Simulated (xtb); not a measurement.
# C2H9GeNSi+ (SMILES C1[CH2][GeH2][SiH2][NH+]1) at GFN1-xTB

Aim: an optimisation with harmonic vibrations of C2H9GeNSi+. 

The calculation is run with xtb 6.7.1.

2 further runs of the same task are left out: 2 set aside as unsound or not needed.

### Step 1. The structure to begin with

C2H9GeNSi+: 14 atoms, total charge +1, spin state doublet. As SMILES, `C1[CH2][GeH2][SiH2][NH+]1`. All atoms were displaced at random from a relaxed shape. The run starts from this shape.

Bond lengths: C1–C2 1.457 Å, C2–Ge3 2.024 Å, Ge3–Si4 2.515 Å, C1–N5 1.464 Å, Si4–N5 1.653 Å, C1–H6 1.258 Å, C1–H7 1.034 Å, C2–H8 1.146 Å, C2–H9 1.047 Å, Ge3–H10 1.647 Å, Ge3–H11 1.434 Å, Si4–H12 1.454 Å, Si4–H13 1.411 Å, N5–H14 1.085 Å. Some angles: C1–C2–Ge3 112.0°, C2–C1–N5 111.7°, C2–Ge3–Si4 81.5°, Ge3–Si4–N5 91.5°, C1–N5–Si4 125.4°, C1–C2–H8 109.4°, C1–C2–H9 116.4°, Ge3–C2–H8 107.2°, Ge3–C2–H9 106.7°, C2–C1–H6 105.4°.

### Step 2. An optimisation with harmonic vibrations at GFN1-xTB

Contents of xtb.inp:

```
$chrg 1
$spin 1
$end
```

Contents of coord:

```
$coord
     -1.907527344720      1.603546000312      0.743871791698  c
     -0.783159197829     -0.341076668234      2.336381791442  c
      2.753406552625     -1.257499352371      1.203075239982  ge
      0.741226175123     -0.800374602824     -3.079176439249  si
     -1.433924183366      1.129168051248     -1.939841661451  n
     -0.926154773679      3.648494228815      1.458585109292  h
     -3.807892627427      1.978014129168      1.000836750124  h
     -1.979147964843     -2.143195089722      2.225946196719  h
     -0.674877890888      0.059110633178      4.270459788213  h
      4.785164492777      1.000761161079      1.882072733821  h
      3.798066051579     -3.685438374551      1.796902777384  h
     -0.261386917558     -3.341168069167     -3.380285399947  h
      2.274927897869      0.161873939835     -5.036290197479  h
     -2.242953731841      2.658126561421     -3.040758307135  h
$end
```

Command:

```sh
$ xtb --ohess extreme --gfn 1 -I xtb.inp -- coord > coord.out 2> xtb.err
```

The program printed:

```text
* xtb version 6.7.1
[...]
          :  # basis functions                  50          :
[...]
          :  # electrons                        29          :
[...]
          :  Hamiltonian                  GFN1-xTB          :
[...]
          :  net charge                          1          :
          :  unpaired electrons                  1          :
[...]
   *** convergence criteria satisfied after 12 iterations ***
[...]
   *** GEOMETRY OPTIMIZATION CONVERGED AFTER 17 ITERATIONS ***
[...]
   *** convergence criteria satisfied after 3 iterations ***
[...]
         ::                     SUMMARY                     ::
         :::::::::::::::::::::::::::::::::::::::::::::::::::::
         :: total energy             -15.336119782127 Eh    ::
         :: gradient norm              0.000044002990 Eh/a0 ::
         :: HOMO-LUMO gap              3.815117175905 eV    ::
         ::.................................................::
         :: SCC energy               -15.491705198543 Eh    ::
         :: -> electrostatic           0.111205205368 Eh    ::
         :: repulsion energy           0.161308121826 Eh    ::
         :: dispersion energy         -0.005722705410 Eh    ::
         :: halogen bond corr.         0.000000000000 Eh    ::
         :: add. restraining           0.000000000000 Eh    ::
         :: total charge               1.000000000000 e     ::
         :::::::::::::::::::::::::::::::::::::::::::::::::::::
[...]
        15        1.0000           -0.5624578             -15.3053 (HOMO)
        16                         -0.4222548             -11.4901 (LUMO)
[...]
 projected vibrational frequencies (cm⁻¹)
eigval :       -0.00     0.00     0.00     0.00     0.00     0.00
eigval :      121.34   181.12   197.38   249.72   285.96   368.13
eigval :      413.96   440.14   496.30   500.33   548.86   567.02
eigval :      613.23   690.22   748.19   796.12   804.77   894.33
Molecule has no symmetry elements
It seems to be the C1 point group
eigval :      925.85  1058.51  1083.83  1108.89  1177.45  1215.51
eigval :     1323.99  1367.21  1429.42  2035.54  2073.65  2097.40
[...]
         ::                  THERMODYNAMIC                  ::
         :::::::::::::::::::::::::::::::::::::::::::::::::::::
         :: total free energy         -15.269833274427 Eh   ::
         ::.................................................::
         :: total energy              -15.336119782129 Eh   ::
         :: zero point energy           0.098377202382 Eh   ::
         :: G(RRHO) w/o ZPVE           -0.032090694681 Eh   ::
         :: G(RRHO) contrib.            0.066286507701 Eh   ::
         :::::::::::::::::::::::::::::::::::::::::::::::::::::
[...]
          | TOTAL ENERGY              -15.336119782129 Eh   |
          | TOTAL ENTHALPY            -15.228694337896 Eh   |
          | TOTAL FREE ENERGY         -15.269833274427 Eh   |
          | GRADIENT NORM               0.000044017549 Eh/α |
[...]
```

Standard error:

```text
normal termination of xtb
```

Run time: 2.9 s. Hardware: 1 thread of Intel Xeon at 2.50GHz (Skylake/Cascade Lake), shared host.

### Step 3. What came out

At GFN1-xTB:

| quantity | value |
| --- | --- |
| total energy at the end | -15.33612 Eh |
| HOMO energy (partly filled) | -15.31 eV |
| LUMO energy | -11.49 eV |
| dispersion energy | -15.02 kJ/mol |
| lowest harmonic wavenumber | 121 cm⁻¹ |
| highest harmonic wavenumber | 3403 cm⁻¹ |
| zero-point energy | 258.3 kJ/mol |

In words: At the final geometry: Bond lengths: C1–C2 1.518 Å, C2–Ge3 2.007 Å, Ge3–Si4 2.455 Å, C1–N5 1.475 Å, Si4–N5 1.711 Å, C1–H6 1.097 Å, C1–H7 1.095 Å, C2–H8 1.099 Å, C2–H9 1.097 Å, Ge3–H10 1.505 Å, Ge3–H11 1.502 Å, Si4–H12 1.471 Å, Si4–H13 1.456 Å, N5–H14 1.015 Å. Some angles: C1–C2–Ge3 110.3°, C2–C1–N5 109.5°, C2–Ge3–Si4 82.4°, Ge3–Si4–N5 89.9°, C1–N5–Si4 124.6°, C1–C2–H8 111.1°, C1–C2–H9 111.1°, Ge3–C2–H8 107.4°, Ge3–C2–H9 109.5°, C2–C1–H6 111.4°. All 36 modes are real, so the shape is a minimum at this level.
